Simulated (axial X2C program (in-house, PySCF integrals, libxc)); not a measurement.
# All-electron X2C curves of AtCr⁺

Aim: find the lowest determinant of AtCr⁺, scan the bond at several levels and fit the constants, once spin-free and once with spin–orbit coupling.

Method: all-electron X2C, At dyall-cv3z, Cr dyall-cv3z; program: an in-house X2C program for linear molecules on PySCF integrals.

All values are calculated.

## 1. The job

task.json reads:

```json
{
 "zs": [
  85,
  24
 ],
 "q": 1,
 "bas": [
  "dyall-cv3z",
  "dyall-cv3z"
 ],
 "levels": [
  "PBE0",
  "HF",
  "BHandHLYP"
 ],
 "cc": true,
 "r0": 2.69,
 "thr": -1.0,
 "nmax": 90,
 "npts": 10,
 "nst": 2,
 "ntry": 6
}
```

Keys: zs atomic numbers; q charge; bas basis sets; levels methods (HF also brings MP2); cc coupled cluster on or off; r0 starting distance in Å; thr threshold in hartree for freezing inner shells (an s shell follows its p shell); nmax most natural virtual spinors; npts points asked for on the curve; nst determinants followed; ntry starts of the search.

Started as:

```bash
> python so2c.py task.json out
```

Spin-free means the one-electron spin-free X2C Hamiltonian; two-component (2c) means X2C with spin–orbit coupling and atomic mean-field two-electron Coulomb and Gaunt terms. Basis: At dyall-cv3z contracted to [12s14p10d5f1g], Cr dyall-cv3z contracted to [9s10p6d3f2g]; Gaussian nuclei, density fitting. Masses: At 209.987 u, Cr 51.941 u.

Notation: σ, π±, δ± give the projection m of an orbital's angular momentum (0, ±1, ±2), α and β its spin, Λ and M_S the sums; ω is the projection of a spinor's total angular momentum and Ω the sum. Logs are in hartree.

The results follow Hamiltonian by Hamiltonian and level by level.

## 2. State search with PBE0

Determinants are compared with PBE0 at 2.690 Å.

Spin-free determinants:

| ΔE (eV) | state | open shells |
| --- | --- | --- |
| 0.00 | M_S = 2, Λ = 1 | beyond closed shells: σα, π+α, δ+α, δ-α |
| 0.38 | M_S = 2, Λ = 0 | beyond closed shells: π+α, π-α, δ+α, δ-α |
| 0.64 | M_S = 3, Λ = 1 | beyond closed shells: σα, 2 × π+α, π+β, 2 × π-α, δ+α, δ-α |
| 1.21 | M_S = 2, Λ = 2 | beyond closed shells: σα, π+α, π-α, δ+α |
| 1.52 | M_S = 3, Λ = 0 | beyond closed shells: 2 × σα, π+α, π-α, δ+α, δ-α |
| 1.85 | M_S = 1, Λ = 1 | beyond closed shells: σβ, π+α, δ+α, δ-α |
| 2.45 | M_S = 2, Λ = 0 | beyond closed shells: 2 × σα, δ+α, δ-α |

Two-component determinants:

```tsv
ΔE (eV)	state	open shells
0.00	Ω = 1	excess of +ω over −ω: ω = -3/2, ω = 5/2
0.45	Ω = 4	excess of +ω over −ω: ω = 3/2, ω = 5/2
0.68	Ω = 3	excess of +ω over −ω: ω = 1/2, ω = 5/2
0.69	Ω = 2	excess of +ω over −ω: ω = -1/2, ω = 5/2
2.37	Ω = 2	excess of +ω over −ω: 2 × ω = 1/2, ω = -3/2, ω = 5/2
3.05	Ω = 0	excess of +ω over −ω: ω = -1/2, 2 × ω = 3/2, ω = -5/2
3.10	Ω = 1	excess of +ω over −ω: ω = -1/2, ω = 3/2
```

## 3. PBE0, spin-free

State followed: M_S = 2, Λ = 1 (beyond closed shells: σα, π+α, δ+α, δ-α). The scan is laid around 2.661 Å, a first estimate of the minimum, and this SCF restarts from the orbitals of the search.

The SCF at the reference distance of 2.661 Å:

```text
spin-free X2C-1e  PBE0
basis functions 256  fitting functions 1428  grid points 5808
iter        total energy     max residual
   1     -23923.912888391     8.39e+00
   2     -23924.061596121     2.92e-03
   3     -23924.061292469     9.25e-03
   4     -23924.061653418     2.35e-03
   5     -23924.061699252     1.26e-03
   6     -23924.061706530     5.02e-04
   7     -23924.061708161     2.07e-04
   8     -23924.061708459     1.37e-04
   9     -23924.061708606     5.11e-05
  10     -23924.061708626     5.96e-06
  11     -23924.061708627     2.84e-06
converged
one-electron -33455.01499450  Coulomb 9595.04803532  exact exchange -115.64828784  xc functional -354.12910357  nuclear repulsion 405.68264197
```

Along the bond, energies from the lowest point:

```csv
R (Å),E (eV),μ (D),HOMO (eV),LUMO (eV),iterations
2.421,0.1268,7.81,-12.12,-9.94,13
2.501,0.0278,8.04,-12.09,-9.98,13
2.581,0.0000,8.24,-12.06,-10.00,13
2.661,0.0225,8.41,-12.03,-10.01,11
2.754,0.0916,8.58,-11.99,-10.02,12
2.847,0.1890,8.73,-11.96,-10.01,12
2.967,0.3342,8.89,-11.91,-9.99,12
```

Dipoles are positive if Cr is the positive end and refer to the centre of mass.

Outer orbitals at the reference distance:

```tsv
symmetry	occupied	ε (eV)	atomic character
σβ	yes	-26.44	86% At s, 6% Cr p, 5% Cr d
σα	yes	-25.78	86% At s, 6% Cr p, 5% Cr d
σα	yes	-14.40	52% Cr d, 40% At p, 4% Cr s
π+α	yes	-13.76	84% Cr d, 15% At p
σβ	yes	-13.71	80% At p, 9% Cr s, 5% Cr d
δ+α	yes	-13.47	100% Cr d
δ-α	yes	-13.40	100% Cr d
π+β	yes	-12.94	92% At p, 5% Cr d, 3% Cr p
π-β	yes	-12.94	92% At p, 5% Cr d, 3% Cr p
σα	yes	-12.73	43% Cr d, 32% At p, 22% Cr s
π-α	yes	-12.72	65% Cr d, 32% At p
π+α	yes	-12.03	78% At p, 18% Cr d, 4% Cr p
π-α	no	-10.01	60% At p, 36% Cr d, 4% Cr p
σα	no	-8.11	58% Cr s, 24% Cr p, 12% At p
σβ	no	-6.88	76% Cr s, 11% Cr p, 6% Cr d
π+β	no	-5.56	93% Cr d, 3% At d, 3% At p
```

PBE0 fields in the half plane through the axis: z from -2.4 to 4.8 Å across, distance from the axis 0.15 to 2.25 Å upwards; At lies at z = 0 and Cr at z = 2.661 Å; the ELF is damped to zero where the density is low.

log10 density (e/bohr³). Ten even steps from '0' (-4.99 ) to '9' (1.99 ):
```
0112222333322222222111000
1122233333333333322221100
1223334444443333333322110
1233444555444444444332211
2233445555554444554433211
2334455666555455565543321
2334556777655556776644321
2344567898765556797654321
```

ELF. Ten even steps from ' ' (0.00 ) to '@' (0.81 ):
```
          ..::------::::....                      
      ..::==++******++==--::........              
    ..--++**##%%%%####**++==--::::....            
    ::++##%%%%%%%%%%%%%%##++--::::::....          
  ..==**%%%%%%******##%%%%**::..::--::..          
  ::++##%%##++========##%%++..::**##++::..        
  --**%%%%**==######==++##==..**@@@@@@++::        
..--**%%%%++**--**--**==##--::@@--@@%%%%--..      
```

Re = 2.581 Å, ωe = 226.7 cm⁻¹, ωexe = 0.958 cm⁻¹, Be = 0.06079 cm⁻¹, De = 1.69 eV, μ = 8.24 D.

## 4. HF, spin-free

The SCF at the reference distance of 2.661 Å:

```text
spin-free X2C-1e  HF
basis functions 256  fitting functions 1428  grid points 5808
iter        total energy     max residual
   1     -23916.877468577     7.07e-01
   2     -23916.924137725     6.95e-03
   3     -23916.927889362     6.85e-03
   4     -23916.929514469     8.06e-03
   5     -23916.931097986     9.26e-03
   6     -23916.932704433     9.85e-03
   7     -23916.935313732     9.33e-03
   8     -23916.938559646     7.38e-03
   9     -23916.938250128     4.46e-03
  10     -23916.938746302     2.51e-03
  11     -23916.938860024     8.81e-04
  12     -23916.938874330     4.51e-04
  13     -23916.938878560     2.07e-04
  14     -23916.938879814     4.84e-05
  15     -23916.938879872     6.66e-05
  16     -23916.938879948     5.04e-06
  17     -23916.938879949     2.54e-06
converged
one-electron -33455.44931428  Coulomb 9595.74358125  exact exchange -462.91578889  xc functional 0.00000000  nuclear repulsion 405.68264197
```

No constants are quoted: the lowest point is the long end of the scan.

## 5. BHandHLYP, spin-free

Output at 2.661 Å:

```text
spin-free X2C-1e  BHandHLYP
basis functions 256  fitting functions 1428  grid points 5808
iter        total energy     max residual
   1     -23924.172279561     2.30e-01
   2     -23924.176861655     4.65e-03
   3     -23924.176842382     9.74e-03
   4     -23924.177177543     4.76e-03
   5     -23924.177286690     1.20e-03
   6     -23924.177323490     9.57e-04
   7     -23924.177341781     7.10e-04
   8     -23924.177351708     5.35e-04
   9     -23924.177359566     2.88e-04
  10     -23924.177363639     1.71e-04
  11     -23924.177366035     6.82e-05
  12     -23924.177366304     1.25e-05
  13     -23924.177366309     3.45e-06
  14     -23924.177366310     1.80e-06
converged
one-electron -33455.76771000  Coulomb 9595.87684492  exact exchange -231.34762544  xc functional -238.62151776  nuclear repulsion 405.68264197
```

Re = 2.607 Å, ωe = 192.9 cm⁻¹, Be = 0.05955 cm⁻¹, De = 1.21 eV, μ = 8.67 D.

## 6. Correlated methods, spin-free

Correlated methods: 12 electrons correlated (frozen shells, counted by type: At 5 s, 4 p, 3 d, 1 f; Cr 3 s, 2 p), 298 virtual spinors in MP2, 90 natural virtuals in coupled cluster.

Output of the correlated part at 2.661 Å:

```text
correlated 12  virtual 298  natural virtual 90  E(MP2) -0.204050943  MP2 remainder -0.007945382
iter   CCSD correlation   residual
   1     -0.211515623   9.73e-02
   2     -0.216752804   4.47e-02
   3     -0.218272421   2.87e-02
   4     -0.219055106   2.05e-02
   5     -0.219760385   1.14e-02
   6     -0.219870405   4.19e-03
   7     -0.219899260   1.91e-03
   8     -0.219907959   8.71e-04
   9     -0.219910254   3.70e-04
  10     -0.219913994   1.38e-04
  11     -0.219914154   4.69e-05
  12     -0.219914459   1.78e-05
  13     -0.219914448   7.56e-06
(T) -0.007643056  T1 0.0565  D1 0.1848  max T2 0.066
```

T1 in the output is the amplitude norm over the root of the electron number; divide by √2 for the Lee–Taylor value.

MP2: No constants are quoted: the reference is strongly spin-contaminated.

CCSD: No constants are quoted: too few points lie around the minimum for a second fit to confirm the first.

CCSD(T): Re = 2.651 Å, ωe = 156.4 cm⁻¹, Be = 0.05761 cm⁻¹, De = 1.09 eV. T1 at Re = 0.041 (Lee–Taylor, the printed value over √2).

## 7. A higher determinant, spin-free

State: M_S = 2, Λ = 0 (beyond closed shells: π+α, π-α, δ+α, δ-α).

Output at the reference distance:

```text
spin-free X2C-1e  PBE0
basis functions 256  fitting functions 1428  grid points 5808
iter        total energy     max residual
   1     -23923.908088492     7.99e+00
   2     -23924.047796821     3.47e-03
   3     -23924.047592736     7.90e-03
   4     -23924.047893967     1.47e-03
   5     -23924.047916513     8.90e-04
   6     -23924.047921489     2.85e-04
   7     -23924.047922742     1.56e-04
   8     -23924.047923413     1.04e-04
   9     -23924.047923731     5.80e-05
  10     -23924.047923773     2.66e-06
  11     -23924.047923773     2.01e-06
converged
one-electron -33456.37319957  Coulomb 9596.40895431  exact exchange -115.64869966  xc functional -354.11762082  nuclear repulsion 405.68264197
```

```csv
R (Å),E above the lowest PBE0 point (eV)
2.421,0.481
2.501,0.378
2.581,0.358
2.661,0.398
2.754,0.493
2.847,0.619
2.967,0.797
```

Re = 2.563 Å, ωe = 256.4 cm⁻¹, ωexe = 1.12 cm⁻¹, Be = 0.06161 cm⁻¹, μ = 10.05 D. Te = 0.36 eV.

## 8. The spin-free curves together

Energy (eV) of the followed determinant, spin-free, from each level's lowest point:

```csv
R (Å),PBE0,HF,MP2 (spin-contaminated),CCSD,CCSD(T),BHandHLYP
2.421,0.127,0.771,0.265,0.192,0.151,0.150
2.501,0.028,0.511,0.143,0.084,0.055,0.039
2.581,0.000,0.323,0.063,0.025,0.010,0.000
2.661,0.023,0.191,0.018,0.000,0.000,0.005
2.754,0.092,0.090,0.000,0.001,0.016,0.041
2.847,0.189,0.031,0.009,0.024,0.052,0.093
2.967,0.334,0.000,0.048,n/a,n/a,0.170
```

## 9. PBE0, 2c

State followed: Ω = 1 (excess of +ω over −ω: ω = -3/2, ω = 5/2). The scan is laid around 2.661 Å, a first estimate of the minimum, and this SCF restarts from the orbitals of the search.

The SCF at the reference distance of 2.661 Å:

```text
two-component X2C + atomic mean field  PBE0
basis functions 256  fitting functions 1428  grid points 5808
iter        total energy     max residual
   1     -23934.709854671     8.59e+00
   2     -23934.860640173     3.10e-03
   3     -23934.860426105     8.62e-03
   4     -23934.860720576     1.85e-03
   5     -23934.860745852     1.06e-03
   6     -23934.860750811     3.52e-04
   7     -23934.860751628     1.28e-04
   8     -23934.860751784     8.40e-05
   9     -23934.860751841     2.85e-05
  10     -23934.860751849     4.62e-06
  11     -23934.860751850     2.29e-06
converged
one-electron -33440.79349539  Coulomb 9593.44001896  exact exchange -115.66739297  xc functional -354.29070276  nuclear repulsion 405.68264197  atomic mean-field constant -23.23182167
```

Along the bond, energies from the lowest point:

```csv
R (Å),E (eV),μ (D),HOMO (eV),LUMO (eV),iterations
2.421,0.2132,6.87,-12.13,-9.33,12
2.501,0.0780,7.03,-12.11,-9.34,12
2.581,0.0136,7.17,-12.07,-9.35,12
2.661,0.0000,7.29,-12.03,-9.34,11
2.754,0.0281,7.42,-11.94,-9.33,12
2.847,0.0864,7.55,-11.82,-9.31,12
2.967,0.1858,7.72,-11.67,-9.27,12
```

Dipoles are positive if Cr is the positive end and refer to the centre of mass.

Outer spinors at the reference distance:

| ω | occupied | ε (eV) | atomic character | λ mixture |
| --- | --- | --- | --- | --- |
| -1/2 | yes | -26.60 | 87% At s, 6% Cr p, 4% Cr d | 100% σ |
| 1/2 | yes | -25.90 | 86% At s, 6% Cr p, 5% Cr d | 100% σ |
| 1/2 | yes | -15.57 | 86% At p, 8% Cr d, 3% Cr s | 55% π, 45% σ |
| -1/2 | yes | -15.25 | 88% At p, 6% Cr d, 3% Cr p | 51% π, 49% σ |
| 1/2 | yes | -13.24 | 48% At p, 47% Cr d | 66% σ, 34% π |
| -1/2 | yes | -13.03 | 66% Cr d, 28% At p, 2% Cr s | 75% π, 25% σ |
| -3/2 | yes | -12.73 | 100% Cr d | 100% δ |
| 5/2 | yes | -12.62 | 100% Cr d | 100% δ |
| 3/2 | yes | -12.30 | 78% Cr d, 20% At p | 100% π |
| -3/2 | yes | -12.27 | 91% At p, 5% Cr d, 3% Cr p | 100% π |
| 1/2 | yes | -12.06 | 43% Cr d, 32% At p, 23% Cr s | 91% σ, 9% π |
| -1/2 | yes | -12.03 | 59% At p, 34% Cr d, 4% Cr s | 74% π, 26% σ |
| 3/2 | no | -9.34 | 70% At p, 24% Cr d, 6% Cr p | 100% π |
| 1/2 | no | -7.75 | 57% Cr s, 22% Cr p, 12% At p | 98% σ, 2% π |
| -1/2 | no | -6.54 | 77% Cr s, 10% Cr p, 5% Cr d | 99% σ, 1% π |
| -1/2 | no | -5.14 | 90% Cr p, 5% At d, 3% At p | 98% π, 2% σ |

PBE0 fields in the half plane through the axis: z from -2.4 to 4.8 Å across, distance from the axis 0.15 to 2.25 Å upwards; At lies at z = 0 and Cr at z = 2.661 Å; the ELF is damped to zero where the density is low.

log10 density (e/bohr³). Ten even steps from ' ' (-4.90 ) to '@' (1.99 ):
```
  ......::::::::----::::::::::::::::::......      
  ....::::----------------------::::::::::....    
....::::----============----------------::::....  
..::::----============================----::::....
::::----====++++++++++++==========++====----::....
::::--====++++******++++++====++++**++++==--::::..
::----==++++**######**++++++++**####**++====--::..
::----==++**##%%@@%%##**++++++**##@@##**++==--::..
```

ELF. Ten even steps from '0' (0.00 ) to '9' (0.81 ):
```
0000012232211000000000000
0001235555432221111000000
0013467777665332211100000
0025788888876532222100000
0146888666787522333100000
0257875444478523675310000
1368864777457426999620000
1368856464647329398830000
```

Re = 2.647 Å, ωe = 195.9 cm⁻¹, ωexe = 0.996 cm⁻¹, Be = 0.05777 cm⁻¹, De = 1.55 eV, μ = 7.27 D.

## 10. HF, 2c

The SCF at the reference distance of 2.661 Å:

```text
two-component X2C + atomic mean field  HF
basis functions 256  fitting functions 1428  grid points 5808
iter        total energy     max residual
   1     -23927.572227998     9.44e-01
   2     -23927.621301885     1.05e-02
   3     -23927.626741543     1.40e-02
   4     -23927.628960394     1.02e-02
   5     -23927.630438472     9.19e-03
   6     -23927.631822844     5.14e-03
   7     -23927.632245228     1.85e-03
   8     -23927.632285114     9.29e-04
   9     -23927.632302851     3.54e-04
  10     -23927.632306581     2.40e-04
  11     -23927.632307954     1.65e-04
  12     -23927.632308659     8.99e-05
  13     -23927.632308913     3.67e-05
  14     -23927.632308984     1.41e-05
  15     -23927.632308992     7.43e-06
  16     -23927.632308994     5.58e-06
  17     -23927.632308994     3.89e-06
  18     -23927.632308995     2.34e-06
converged
one-electron -33441.68243886  Coulomb 9594.56198153  exact exchange -462.96267196  xc functional 0.00000000  nuclear repulsion 405.68264197  atomic mean-field constant -23.23182167
```

No constants are quoted: the lowest point is the long end of the scan.

## 11. BHandHLYP, 2c

Output at 2.661 Å:

```text
two-component X2C + atomic mean field  BHandHLYP
basis functions 256  fitting functions 1428  grid points 5808
iter        total energy     max residual
   1     -23934.942938923     3.06e-01
   2     -23934.947621061     1.08e-02
   3     -23934.947234204     1.72e-02
   4     -23934.948524062     4.87e-03
   5     -23934.948655360     2.40e-03
   6     -23934.948786261     1.50e-03
   7     -23934.948852181     5.66e-04
   8     -23934.948866823     2.46e-04
   9     -23934.948870897     1.63e-04
  10     -23934.948872051     7.75e-05
  11     -23934.948872326     2.70e-05
  12     -23934.948872356     6.68e-06
  13     -23934.948872359     2.65e-06
  14     -23934.948872359     1.14e-06
converged
one-electron -33441.56781701  Coulomb 9594.30538516  exact exchange -231.39570486  xc functional -238.74155594  nuclear repulsion 405.68264197  atomic mean-field constant -23.23182167
```

Re = 2.751 Å, ωe = 149.3 cm⁻¹, ωexe = 0.717 cm⁻¹, Be = 0.0535 cm⁻¹, De = 1.12 eV, μ = 7.22 D.

## 12. MP2 and beyond, 2c

Correlated methods: 12 electrons correlated (frozen shells, counted by type: At 5 s, 4 p, 3 d, 1 f; Cr 3 s, 2 p), 298 virtual spinors in MP2, 90 natural virtuals in coupled cluster.

Output of the correlated part at 2.661 Å:

```text
correlated 12  virtual 298  natural virtual 90  E(MP2) -0.200158501  MP2 remainder -0.008487035
iter   CCSD correlation   residual
   1     -0.206938224   9.03e-02
   2     -0.211861113   3.83e-02
   3     -0.212978351   2.18e-02
   4     -0.213399052   1.45e-02
   5     -0.213719946   7.32e-03
   6     -0.213761364   2.59e-03
   7     -0.213767325   1.08e-03
   8     -0.213769079   4.88e-04
   9     -0.213769269   2.26e-04
  10     -0.213771092   8.69e-05
  11     -0.213771293   2.94e-05
  12     -0.213771522   1.11e-05
  13     -0.213771522   4.79e-06
(T) -0.006662241  T1 0.0391  D1 0.1198  max T2 0.047
```

MP2: No constants are quoted: the reference is strongly spin-contaminated.

CCSD: No constants are quoted: the points don't follow one smooth fit.

CCSD(T): No constants are quoted: the points don't follow one smooth fit.

## 13. A higher determinant, 2c

State: Ω = 4 (excess of +ω over −ω: ω = 3/2, ω = 5/2).

Output at the reference distance:

```text
two-component X2C + atomic mean field  PBE0
basis functions 256  fitting functions 1428  grid points 5808
iter        total energy     max residual
   1     -23934.690917509     8.59e+00
   2     -23934.842958305     3.44e-03
   3     -23934.842898450     6.47e-03
   4     -23934.843057831     6.10e-04
   5     -23934.843060151     4.49e-04
   6     -23934.843061139     3.93e-05
   7     -23934.843061234     2.82e-05
   8     -23934.843061287     2.32e-05
   9     -23934.843061306     1.06e-05
  10     -23934.843061313     6.19e-06
  11     -23934.843061314     4.49e-06
converged
one-electron -33440.23458542  Coulomb 9592.95096725  exact exchange -115.68741001  xc functional -354.32285343  nuclear repulsion 405.68264197  atomic mean-field constant -23.23182167
```

```csv
R (Å),E above the lowest PBE0 point (eV)
2.421,1.037
2.501,0.774
2.581,0.595
2.661,0.481
2.754,0.409
2.847,0.383
2.967,0.397
```

No constants are quoted: too few points lie around the minimum for a second fit to confirm the first.

## 14. The 2c curves together

Energy (eV) of the followed determinant, 2c, from each level's lowest point:

```csv
R (Å),PBE0,HF,MP2 (spin-contaminated),CCSD,CCSD(T),BHandHLYP
2.421,0.213,0.852,0.416,0.361,0.318,0.329
2.501,0.078,0.568,0.233,0.192,0.161,0.163
2.581,0.014,0.363,0.114,0.087,0.067,0.065
2.661,0.000,0.218,0.043,0.031,0.021,0.016
2.754,0.028,0.106,0.005,0.000,0.000,0.000
2.847,0.086,0.039,0.000,0.001,0.009,0.014
2.967,0.186,0.000,0.027,0.032,0.049,0.059
```

The whole job took 4.6 min on 1 thread of Arm Neoverse V1, shared host.

## 15. Constants

Lowest determinant that the search found at its distance, spin-free: M_S = 2, Λ = 1 (beyond closed shells: σα, π+α, δ+α, δ-α).

Lowest determinant that the search found at its distance, 2c: Ω = 1 (excess of +ω over −ω: ω = -3/2, ω = 5/2).

| Hamiltonian | level | Re (Å) | ωe (cm⁻¹) | De (eV) | μ (D) |
| --- | --- | --- | --- | --- | --- |
| spin-free | PBE0 | 2.581 | 226.7 | 1.69 | 8.24 |
| spin-free | CCSD(T) | 2.651 | 156.4 | 1.09 | n/a |
| spin-free | BHandHLYP | 2.607 | 192.9 | 1.21 | 8.67 |
| 2c | PBE0 | 2.647 | 195.9 | 1.55 | 7.27 |
| 2c | BHandHLYP | 2.751 | 149.3 | 1.12 | 7.22 |

Dipoles are positive if Cr is the positive end and refer to the centre of mass. No constants: spin-free HF (the lowest point is the long end of the scan); spin-free MP2 (the reference is strongly spin-contaminated); spin-free CCSD (too few points lie around the minimum for a second fit to confirm the first); 2c HF (the lowest point is the long end of the scan); 2c MP2 (the reference is strongly spin-contaminated); 2c CCSD (the points don't follow one smooth fit); 2c CCSD(T) (the points don't follow one smooth fit).

Time per point (s) on 1 thread of Arm Neoverse V1, shared host (2c runs); the times are rough: PBE0 1.9, BHandHLYP 2.1.

What this shows: At PBE0, going from spin-free to two-component changes Re by +67 mÅ, ωe by -13.6 %; at least one of these shifts is too large to ignore. It costs about 1.6 times the time. De moves by -0.14 eV; both De rest on single-determinant atoms, which can miss part of an open shell's spin–orbit lowering.

De refers to At + Cr+, each in the lowest determinant found, which need not be this curve's own limit. Each curve is one determinant whose occupation by symmetry is held fixed; it was picked as the lowest of a PBE0 search that is not exhaustive. Dissociation energies refer to the lowest single-determinant-based atoms at the same level and basis. Density functionals use the spin component along the axis (collinear). CCSD and (T) use frozen natural virtuals with an MP2 correction for the truncation. With several unpaired electrons one determinant need not be a pure state. The spin-free determinant is spin-contaminated at some levels. With the outer-core shells frozen, correlated bond lengths of heavy atoms tend to come out a few hundredths of an ångström too long. T1 at Re is 0.041 (Lee–Taylor), above the customary mark of 0.02.
